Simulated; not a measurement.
From input file to script: C3H6B2O, SMILES BOBC#CC.

```yaml
crystal:
  periodic: [false, false, false]
  atoms:
    - { symbol: B, position_ang: [2.8928, -0.1693, 0.3171] }
    - { symbol: O, position_ang: [2.1196, 1.0654, 0.1761] }
    - { symbol: B, position_ang: [1.0893, 0.7747, -0.8222] }
    - { symbol: C, position_ang: [-0.3217, 0.3599, -0.3783] }
    - { symbol: C, position_ang: [-1.428, 0.0335, -0.0289] }
    - { symbol: C, position_ang: [-2.7707, -0.363, 0.3957] }
    - { symbol: H, position_ang: [3.8578, -0.3435, -0.3432] }
    - { symbol: H, position_ang: [2.5943, -0.965, 1.1391] }
    - { symbol: H, position_ang: [1.2971, 0.9972, -1.9646] }
    - { symbol: H, position_ang: [-3.4424, -0.3982, -0.4866] }
    - { symbol: H, position_ang: [-2.7281, -1.3659, 0.8682] }
    - { symbol: H, position_ang: [-3.16, 0.3742, 1.1276] }
basis:
  gaussian: { orbitals: def2-SVP }
hamiltonian:
  xc: hf
output:
  forces: true
```

On the command line:
```console
$ dft run input.yaml --threads 1 --pin off --max-ram 4096MiB --backend cpu --events-out ev --progress --plain --runs-dir out
Engine: dft, aarch64-unknown-linux-gnu
Functional definition: HF
  exchange = exact_x
  correlation = 0
1166 factors; integrals over basis functions are off by at most 1.0e-3 eV
mean field evaluation 1: about -6557.7702 eV, gradient 3.8e1 eV
mean field evaluation 2: about -6557.8967 eV, gradient 3.8e1 eV
mean field evaluation 4: about -6561.6936 eV, gradient 5.1e0 eV
mean field evaluation 8: about -6561.7766 eV, gradient 7.2e-4 eV
mean field -6561.77658498 eV, -241.1408417661 hartree, gradient 2.9e-5 eV, S^2 0.000000; 0 other end points of the search recorded, 0 dependent functions left out
the calculation of the forces begins
reference -6561.77658498 eV, -241.1408417661 hartree; 21, 21 occupied and 93, 93 virtual orbitals, 1166 factors
Total energy: -6561.77658498 eV, -241.1408417661 hartree
Atom 0 at     2.892800    -0.169300     0.317100 Å, force    -0.892109     3.047448     0.518180 eV/Å
Atom 1 at     2.119600     1.065400     0.176100 Å, force    -0.553105    -4.310700    -2.249657 eV/Å
Atom 2 at     1.089300     0.774700    -0.822200 Å, force     1.003452     1.876187     2.258252 eV/Å
Atom 3 at    -0.321700     0.359900    -0.378300 Å, force    -0.270437    -0.331125     0.269003 eV/Å
Atom 4 at    -1.428000     0.033500    -0.028900 Å, force     0.615207     0.149720    -0.183477 eV/Å
Atom 5 at    -2.770700    -0.363000     0.395700 Å, force    -0.439230    -0.079567    -0.001594 eV/Å
Atom 6 at     3.857800    -0.343500    -0.343200 Å, force     0.263537     0.019589    -0.454741 eV/Å
Atom 7 at     2.594300    -0.965000     1.139100 Å, force    -0.323499    -0.257502     0.269470 eV/Å
Atom 8 at     1.297100     0.997200    -1.964600 Å, force     0.319408    -0.177258    -0.412377 eV/Å
Atom 9 at    -3.442400    -0.398200    -0.486600 Å, force     0.272359    -0.034514     0.657781 eV/Å
Atom 10 at    -2.728100    -1.365900     0.868200 Å, force    -0.139978     0.638027    -0.250317 eV/Å
Atom 11 at    -3.160000     0.374200     1.127600 Å, force     0.144395    -0.540305    -0.420523 eV/Å
Dipole moment:    -0.395841    -0.316836    -0.002660 e Å
```

The script, `energy_c3h6b2o.py`:
```python
"""Single point of C3H6B2O in a Gaussian basis."""

import dft as az
import numpy as np
import pandas as pd

GEOMETRY = """
B     2.89280   -0.16930    0.31710
O     2.11960    1.06540    0.17610
B     1.08930    0.77470   -0.82220
C    -0.32170    0.35990   -0.37830
C    -1.42800    0.03350   -0.02890
C    -2.77070   -0.36300    0.39570
H     3.85780   -0.34350   -0.34320
H     2.59430   -0.96500    1.13910
H     1.29710    0.99720   -1.96460
H    -3.44240   -0.39820   -0.48660
H    -2.72810   -1.36590    0.86820
H    -3.16000    0.37420    1.12760
"""


def main() -> None:
    system = az.Crystal.molecule()
    for line in GEOMETRY.strip().splitlines():
        symbol, *xyz = line.split()
        system = system.atom(symbol, [float(v) for v in xyz])

    calculation = (
        system.calculation()
        .basis(gaussian="def2-SVP")
        .functional("hf")
        .forces()
    )
    done = calculation.run()
    r = done.report

    for key in ("converged", "free_energy_ev", "reference_energy_ev", "n_frozen", "n_occupied", "n_virtual"):
        print(f"{key:22s} {r[key]}")

    state = r["mean_field"]["state"]
    print(f"mean field: {state['energy']['hartree']:.7f} Ha, <S^2> = {abs(state['spin_squared']):.4f}, stability: {state.get('stability', {}).get('kind')}")

    symbols = [site.symbol for site in system.cartesian_sites]
    forces = np.array(r["forces_ev_ang"])
    print("largest force", round(float(np.linalg.norm(forces, axis=1).max()), 4), "eV/A, rms", round(float(np.sqrt((forces ** 2).mean())), 4))

    charges = r["charge_distribution"]
    table = pd.DataFrame({"atom": symbols, "mulliken": charges["mulliken_charges_e"], "lowdin": charges["lowdin_charges_e"]})
    print(table.round(3).to_string())
    print("dipole (e A):", np.round(charges["dipole_moment_e_ang"], 4) + 0.0)


if __name__ == "__main__":
    main()
```

Output of `python energy_c3h6b2o.py`:
```text
converged              True
free_energy_ev         -6561.776584979846
reference_energy_ev    -6561.776584979846
n_frozen               0
n_occupied             [21, 21]
n_virtual              [93, 93]
mean field: -241.1408418 Ha, <S^2> = 0.0000, stability: minimum
largest force 4.8938 eV/A, rms 1.1441
   atom  mulliken  lowdin
0     B     0.435   0.051
1     O    -0.459   0.140
2     B     0.418  -0.080
3     C    -0.471  -0.084
4     C     0.066  -0.046
5     C     0.065   0.080
6     H    -0.105  -0.055
7     H    -0.104  -0.053
8     H    -0.085  -0.033
9     H     0.077   0.023
10    H     0.081   0.029
11    H     0.082   0.029
dipole (e A): [-0.3958 -0.3168 -0.0027]
```

Reading the output:
- Total energies depend on the basis set; only differences at equal settings carry meaning.
- The geometry is a force-field or estimated start, not a minimum of this method, and the basis set is short of its limit.
- The Löwdin charges here are taken after orthogonalising the functions within each atom; they differ from plain Löwdin charges, and their signs can be unphysical.
- Timing: 2.9 s on 1 thread of Arm Neoverse V1, with other jobs on the host, peak memory 0.3 GiB.

(Lines on the test bed's own set-up are left out of the output.)
